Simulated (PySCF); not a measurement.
# C5H6F3P: runs on many settings, part 2 of 2

PySCF 2.14.0. Atoms count from 0. Earlier steps stand in the parts before.

## 5. Spin-spin couplings: CAM-B3LYP/def2-SVPD

Job settings and geometry (Å):

```
{"job": {"kind": "j", "xc": "CAM-B3LYP", "basis": "def2-SVPD", "scf": {"damp": 0.2}, "grid": 4}, "charge": 0, "multiplicity": 1}
C      3.192841    -0.244654     0.033534
C      2.063221    -0.540291    -0.229265
C      0.688584    -0.870014    -0.524649
P     -0.297523     0.706585    -0.705957
C     -0.368925     1.218066     1.063399
C     -1.978304    -0.166302    -0.724065
F     -2.144221    -0.864239    -1.857154
F     -2.981885     0.717956    -0.650942
F     -2.163507    -1.037253     0.286241
H      4.191044    -0.008808     0.252004
H      0.270882    -1.487787     0.278179
H      0.636065    -1.418231    -1.471322
H     -1.078922     2.037079     1.171893
H     -0.655038     0.390971     1.713381
H      0.621276     1.574913     1.342809
```

Method: CAM-B3LYP/def2-SVPD indirect spin-spin coupling, non-relativistic, gas phase.

The program printed:

```text
damping 0.20 in the first 6 cycles
final grid: 352872 points
cycle   1  E = -834.1735418212  dE =  1.358e+00  |g| = 9.254e-01  |ddm| = 1.105e+01
cycle   2  E = -834.2470835119  dE = -7.354e-02  |g| = 7.470e-01  |ddm| = 1.908e+00
cycle   3  E = -834.2843193052  dE = -3.724e-02  |g| = 5.816e-01  |ddm| = 1.412e+00
cycle   4  E = -834.3041866191  dE = -1.987e-02  |g| = 4.807e-01  |ddm| = 8.830e-01
cycle   5  E = -834.3166016569  dE = -1.242e-02  |g| = 3.897e-01  |ddm| = 7.944e-01
cycle   6  E = -834.2961104956  dE =  2.049e-02  |g| = 5.180e-01  |ddm| = 8.284e-01
cycle   7  E = -834.2592035636  dE =  3.691e-02  |g| = 6.746e-01  |ddm| = 1.167e+00
cycle   8  E = -834.3414552609  dE = -8.225e-02  |g| = 6.222e-02  |ddm| = 7.354e-01
cycle   9  E = -834.3423468847  dE = -8.916e-04  |g| = 5.412e-03  |ddm| = 1.019e-01
cycle  10  E = -834.3423533844  dE = -6.500e-06  |g| = 1.304e-03  |ddm| = 1.183e-02
cycle  11  E = -834.3423537468  dE = -3.624e-07  |g| = 2.536e-04  |ddm| = 3.104e-03
cycle  12  E = -834.3423537638  dE = -1.694e-08  |g| = 6.712e-05  |ddm| = 6.942e-04
cycle  13  E = -834.3423537652  dE = -1.364e-09  |g| = 2.438e-05  |ddm| = 2.754e-04
cycle  14  E = -834.3423537653  dE = -1.558e-10  |g| = 9.271e-06  |ddm| = 8.542e-05
converged SCF energy = -834.3423537653

Indirect spin-spin couplings (Hz)
  i      j    bonds     total        FC       PSO       DSO        SD
  0 C    3 P    3     13.793    13.324    -0.338    -0.048     0.856
  0 C    7 F    5      2.971     3.286     0.132    -0.220    -0.227
  0 C    8 F    5      1.192     1.314     0.130    -0.159    -0.094
  0 C    9 H    1    324.054   325.328    -1.805     0.530         -
  0 C   10 H    3      8.645     8.476     0.538    -0.369         -
  0 C   11 H    3      8.998     8.827     0.567    -0.396         -
  0 C   14 H    5      0.163     0.219    -0.222     0.166         -
  1 C    3 P    2      2.141     2.688     0.066     0.090    -0.703
  1 C    6 F    4     -1.687    -1.631     0.065    -0.117    -0.003
  1 C    7 F    4      3.695     3.490     0.129    -0.238     0.314
  1 C    8 F    4     -0.915    -0.929     0.056    -0.069     0.027
  1 C    9 H    2     48.694    44.638     5.239    -1.184         -
  1 C   10 H    2    -17.102   -17.010    -0.130     0.038         -
  1 C   11 H    2    -18.955   -18.852    -0.113     0.009         -
  1 C   12 H    4     -0.291    -0.218     0.157    -0.229         -
  1 C   13 H    4     -0.235    -0.306    -0.026     0.097         -
  2 C    3 P    1     -9.079   -13.995    -1.461     0.281     6.096
  2 C    6 F    3      0.375     0.589    -0.358     0.159    -0.016
  2 C    7 F    3     14.630    14.701     0.313    -0.287    -0.097
  2 C    8 F    3     17.970    18.728    -0.961     0.239    -0.035
  2 C    9 H    3      4.116     4.154     0.403    -0.441         -
  2 C   10 H    1    173.845   172.020     0.701     1.124         -
  2 C   11 H    1    173.957   172.073     0.820     1.064         -
  2 C   12 H    3     11.054    11.263     0.157    -0.366         -
  2 C   13 H    3      4.993     4.896    -0.142     0.239         -
  2 C   14 H    3      0.417     0.402    -0.050     0.064         -
  3 P    4 C    1     -6.643    -8.760    -3.637     0.238     5.515
  3 P    5 C    1    -30.734   -31.693    -4.882     0.461     5.380
  3 P    6 F    2    147.220   152.097   -10.181     0.119     5.185
  3 P    7 F    2    142.020   147.558   -10.502     0.114     4.849
  3 P    8 F    2    -27.625   -38.488    -6.172     0.049    16.987
  3 P    9 H    4     -4.808    -4.589     0.128    -0.292    -0.055
  3 P   10 H    2     -3.534    -2.664    -0.582     0.035    -0.324
  3 P   11 H    2      1.483     1.529    -0.260     0.064     0.150
  3 P   12 H    2      6.864     7.194    -0.548    -0.023     0.241
  3 P   13 H    2     -2.845    -1.455    -1.031    -0.049    -0.310
  3 P   14 H    2      6.507     6.266    -0.191    -0.001     0.432
  4 C    6 F    3     12.303    12.337     0.269    -0.327     0.023
  4 C    7 F    3     -0.402    -0.174    -0.310     0.088    -0.006
  4 C    8 F    3     15.933    16.735    -0.954     0.177    -0.024
  4 C   10 H    3      4.569     4.464    -0.109     0.214         -
  4 C   11 H    3      8.127     8.347     0.173    -0.393         -
  4 C   12 H    1    169.016   167.165     1.028     0.823         -
  4 C   13 H    1    166.044   164.284     0.867     0.892         -
  4 C   14 H    1    166.592   164.745     1.036     0.811         -
  5 C    6 F    1   -438.304  -418.590   -27.840     1.534     6.592
  5 C    7 F    1   -439.952  -419.677   -28.262     1.530     6.457
  5 C    8 F    1   -481.760  -460.965   -28.456     1.564     6.097
  5 C    9 H    5     -0.448    -0.385     0.104    -0.167         -
  5 C   10 H    3      4.425     4.274    -0.283     0.434         -
  5 C   11 H    3      0.108     0.022    -0.213     0.299         -
  5 C   12 H    3      0.252     0.194    -0.185     0.242         -
  5 C   13 H    3      5.702     5.573    -0.261     0.389         -
  5 C   14 H    3     14.797    14.896     0.131    -0.230         -
  6 F    7 F    2    352.825   314.553    -3.745    -0.086    42.103
  6 F    8 F    2    335.206   325.393   -28.732     0.036    38.509
  6 F    9 H    6     -0.379    -0.102     0.402    -0.681     0.002
  6 F   11 H    4      1.169     1.161    -1.222     1.333    -0.104
  6 F   12 H    4     -2.506    -1.578     0.402    -1.263    -0.068
  6 F   13 H    4     -2.087    -1.447     0.469    -1.117     0.008
  6 F   14 H    4      6.942     7.426     0.834    -1.490     0.173
  7 F    8 F    2    337.143   325.464   -27.008     0.019    38.667
  7 F    9 H    6     -1.189    -1.009     0.450    -0.749     0.119
  7 F   10 H    4     -2.605    -1.964     0.420    -1.070     0.009
  7 F   11 H    4     -3.150    -2.246     0.366    -1.195    -0.075
  7 F   12 H    4      0.997     1.025    -1.018     1.083    -0.094
  7 F   13 H    4     -0.210    -0.405     0.373    -0.002    -0.175
  7 F   14 H    4     -1.887    -1.305     0.637    -1.107    -0.113
  8 F    9 H    6     -0.591    -0.365     0.384    -0.634     0.023
  8 F   10 H    4      1.948     1.606    -1.755     2.164    -0.068
  8 F   11 H    4     -0.768    -0.872     0.228     0.052    -0.176
  8 F   12 H    4     -0.579    -0.624     0.304    -0.091    -0.168
  8 F   13 H    4      3.090     2.819    -1.629     1.975    -0.076
  8 F   14 H    4     -0.240     0.375     0.424    -0.895    -0.144
  9 H   10 H    4     -3.531    -3.197     1.048    -1.381         -
  9 H   11 H    4     -3.616    -3.274     1.094    -1.436         -
  9 H   12 H    6     -0.269    -0.013     0.545    -0.800         -
  9 H   13 H    6     -0.220    -0.033     0.405    -0.592         -
 10 H   11 H    2    -14.026   -14.064     1.552    -1.514         -
 10 H   12 H    4     -0.665    -0.287     0.719    -1.098         -
 10 H   13 H    4      0.641    -0.175    -1.557     2.373         -
 10 H   14 H    4     -0.216    -0.247     0.056    -0.025         -
 11 H   12 H    4      0.537     1.306     1.037    -1.806         -
 11 H   13 H    4     -0.623    -0.235     0.730    -1.119         -
 11 H   14 H    4     -0.937    -0.366     0.892    -1.464         -
 12 H   13 H    2    -11.429   -11.347     1.905    -1.987         -
 12 H   14 H    2    -13.384   -13.303     2.064    -2.146         -
 13 H   14 H    2    -11.804   -11.725     1.926    -2.004         -
```

Wall time 1.9 min (1 thread of Intel Xeon 6975P-C, shared host); peak memory 1.2 GiB.

This basis has no tight s functions, so the Fermi-contact terms are rough.

A choice of the couplings up to four bonds, sorted by the number of bonds, with means over like pairs; isotopes 13C, 19F, 1H, 31P:

```
   pair  bonds  J (Hz)  Fermi contact (Hz)
  C5–F6      1  -453.3              -433.1
  C0–H9      1   324.1               325.3
 C2–H10      1   173.9               172.0
 C4–H12      1   167.2               165.4
  P3–C5      1   -30.7               -31.7
  C2–P3      1    -9.1               -14.0
  P3–C4      1    -6.6                -8.8
  F6–F7      2   341.7               321.8
  P3–F6      2    87.2                87.1
  C1–H9      2    48.7                44.6
 C1–H10      2   -18.0               -17.9
H10–H11      2   -14.0               -14.1
H12–H13      2   -12.2               -12.1
 P3–H12      2     3.5                 4.0
  C1–P3      2     2.1                 2.7
 P3–H10      2    -1.0                -0.6
  C0–P3      3    13.8                13.3
  C2–F6      3    11.0                11.3
  C4–F6      3     9.3                 9.6
 C0–H10      3     8.8                 8.7
 C5–H12      3     6.9                 6.9
 C4–H10      3     6.3                 6.4
 C2–H12      3     5.5                 5.5
  C2–H9      3     4.1                 4.2
 C5–H10      3     2.3                 2.1
  P3–H9      4    -4.8                -4.6
 H9–H10      4    -3.6                -3.2
```

The spin-dipole term was solved for some atoms only; pairs without it lack that part.

The response was solved for the nuclei of F, H, P alone, so couplings that need other nuclei can be missing.

Shifts (HSE06/pcseg-1, unscaled) and these couplings together give the proton spectrum at 400 MHz below.

1H NMR δ 2.90 (dd, J = 3.6, 1.0 Hz, 2H), 1.68 (d, J = 3.5 Hz, 3H), 1.54 (dt, J = 4.8, 3.6 Hz, 1H). The letters are first-order; like nuclei with unlike couplings give more lines.

## 6. Excited states and response: PBE0/def2-SVPD

Job settings and geometry (Å):

```
{"job": {"kind": "uv", "xc": "PBE0", "basis": "def2-SVPD", "nstates": 1, "ntriplets": 5, "tda": true, "scf": {"guess": "random", "max_cycle": 92}}, "charge": 0, "multiplicity": 1}
C      4.150693    -0.318050     0.043594
C      2.682187    -0.702378    -0.298044
C      0.895159    -1.131018    -0.682044
P     -0.386780     0.918560    -0.917744
C     -0.479603     1.583486     1.382419
C     -2.571795    -0.216193    -0.941284
F     -2.787487    -1.123511    -2.414300
F     -3.876451     0.933343    -0.846225
F     -2.812559    -1.348429     0.372113
H      5.448357    -0.011450     0.327605
H      0.352147    -1.934123     0.361633
H      0.826884    -1.843700    -1.912719
H     -1.402599     2.648203     1.523461
H     -0.851549     0.508262     2.227395
H      0.807659     2.047387     1.745652
```

Method: TDA PBE0/def2-SVPD, vertical, gas phase, core orbitals frozen in the response.

The program printed (excerpt; [...] marks lines left out):

```text
start from random orthonormal orbitals
final grid: 135016 points
cycle   1  E = -726.1564967377  dE = -4.870e+02  |g| = 1.088e+01  |ddm| = 1.635e+03
cycle   2  E = -364.6917793589  dE =  3.615e+02  |g| = 2.384e+01  |ddm| = 4.955e+02
cycle   3  E = -673.6286924884  dE = -3.089e+02  |g| = 9.845e+00  |ddm| = 4.881e+02
cycle   4  E = -703.4731945736  dE = -2.984e+01  |g| = 1.232e+01  |ddm| = 5.488e+01
cycle   5  E = -744.9746377027  dE = -4.150e+01  |g| = 1.055e+01  |ddm| = 3.808e+01
cycle   6  E = -797.3562370337  dE = -5.238e+01  |g| = 8.158e+00  |ddm| = 1.108e+01
cycle   7  E = -813.7899252370  dE = -1.643e+01  |g| = 5.949e+00  |ddm| = 9.881e+00
cycle   8  E = -825.8653415013  dE = -1.208e+01  |g| = 3.768e+00  |ddm| = 4.987e+00
cycle   9  E = -787.5368022017  dE =  3.833e+01  |g| = 7.138e+00  |ddm| = 8.578e+00
cycle  10  E = -825.6297752634  dE = -3.809e+01  |g| = 3.830e+00  |ddm| = 8.244e+00
[... 9 cycles left out ...]
cycle  20  E = -833.0952664580  dE = -2.478e-03  |g| = 4.302e-02  |ddm| = 1.101e-01
cycle  21  E = -833.0957401505  dE = -4.737e-04  |g| = 7.007e-03  |ddm| = 3.891e-02
cycle  22  E = -833.0957556535  dE = -1.550e-05  |g| = 2.026e-03  |ddm| = 8.356e-03
cycle  23  E = -833.0957565875  dE = -9.341e-07  |g| = 1.533e-03  |ddm| = 3.507e-03
cycle  24  E = -833.0957569643  dE = -3.768e-07  |g| = 7.347e-04  |ddm| = 1.491e-03
cycle  25  E = -833.0957571210  dE = -1.567e-07  |g| = 2.372e-04  |ddm| = 8.813e-04
cycle  26  E = -833.0957571319  dE = -1.089e-08  |g| = 1.614e-04  |ddm| = 3.292e-04
cycle  27  E = -833.0957571379  dE = -5.960e-09  |g| = 8.083e-05  |ddm| = 1.823e-04
cycle  28  E = -833.0957571391  dE = -1.234e-09  |g| = 3.728e-05  |ddm| = 8.708e-05
cycle  29  E = -833.0957571396  dE = -4.527e-10  |g| = 1.399e-05  |ddm| = 5.168e-05
converged SCF energy = -833.0957571396

Static polarisability (au): isotropic 170.419, principal 112.918 154.016 244.324

Singlet excitations
state   eV       nm        f      main configurations
  1   1.9687    629.8   0.01633   H->L 0.91

Triplet excitations (Tamm-Dancoff, eV): 1.6189 1.8901 2.0256 2.3173 2.3906
```

It took 56 s on 1 thread of Intel Xeon 6975P-C, shared host; peak memory 0.99 GiB.

A normal end doesn't make this result sound: all coordinates were scaled by 1.3. Its HOMO lies at -7.38 eV, against -7.28 eV in step 3 (HSE06/pcseg-1), a different level, so the two don't compare directly.

## 7. Comparing the runs: NMR shifts

Shifts (ppm) of some atoms, chosen among heavy atoms and hydrogens apart, means over like atoms, with basis size and wall time:

```
          run     C5    C1    C0   H12    H9     P3     F6  functions  time
HSE06/pcseg-1  145.5  79.5  73.2  1.68  1.54  259.0  -81.4        160  32 s
BP86/pcSseg-1  147.8  80.9  74.5  1.58  1.37  271.4  -95.7        190  28 s
```

## 8. Results

This closing draws on all 2 parts.

| quantity | value |
| --- | --- |
| lowest singlet (B97-2/def2-SVPD) | 6.49 eV (191 nm), f = 0.026 |
| brightest single state of those computed | state 3, 6.68 eV, f = 0.078 |
| lowest triplet | 5.45 eV |
| 13C shifts against TMS (HSE06/pcseg-1) | 145.5, 79.5, 73.2, 20.5, 10.6 ppm |
| 1H shifts against TMS (HSE06/pcseg-1, means over atoms taken as alike) | 2.90, 1.68, 1.54 ppm |
| 31P shifts against PH3 (HSE06/pcseg-1) | 259.0 ppm |
| 19F shifts against CFCl3 (HSE06/pcseg-1, means over atoms taken as alike) | -81.4 ppm |
| largest coupling of the table (CAM-B3LYP/def2-SVPD) | 1J(C,F) C5–F6, -453.3 Hz |
| range of the shift of F6 | -95.7 to -81.4 ppm |
| property runs in this session | 5, of which 0 failed and 1 gave unsound results |

In words: Single values in the summary come from the first run of each kind that ended normally (B97-2/def2-SVPD; HSE06/pcseg-1; CAM-B3LYP/def2-SVPD), which need not be the best level. The first singlet state (HOMO→LUMO 0.83) lies at 6.49 eV and is weak; of the 6 states computed, the strongest absorption comes from state 3 at 6.68 eV. The lowest triplet lies 1.05 eV below the lowest singlet (triplets in Tamm-Dancoff, singlets in full TDDFT). At HSE06/pcseg-1: The widest tensor belongs to C1: span 268 ppm, with a paramagnetic part of -134 ppm. Of the pairs tabulated at CAM-B3LYP/def2-SVPD, C5–F6 (mean over like pairs) couples most strongly (-453.3 Hz; Fermi contact -433.1 Hz). Couplings across rotatable bonds belong to this one conformer; where others are populated, the observed values are averages. Density functionals describe couplings to fluorine poorly, F–F couplings above all, so those rows are rough. In ppm, F6 (with its like atoms) moves most: its shift spreads over 14.2 ppm, from -95.7 (BP86/pcSseg-1) to -81.4 (HSE06/pcseg-1). Couplings from bases without tight functions are rough.
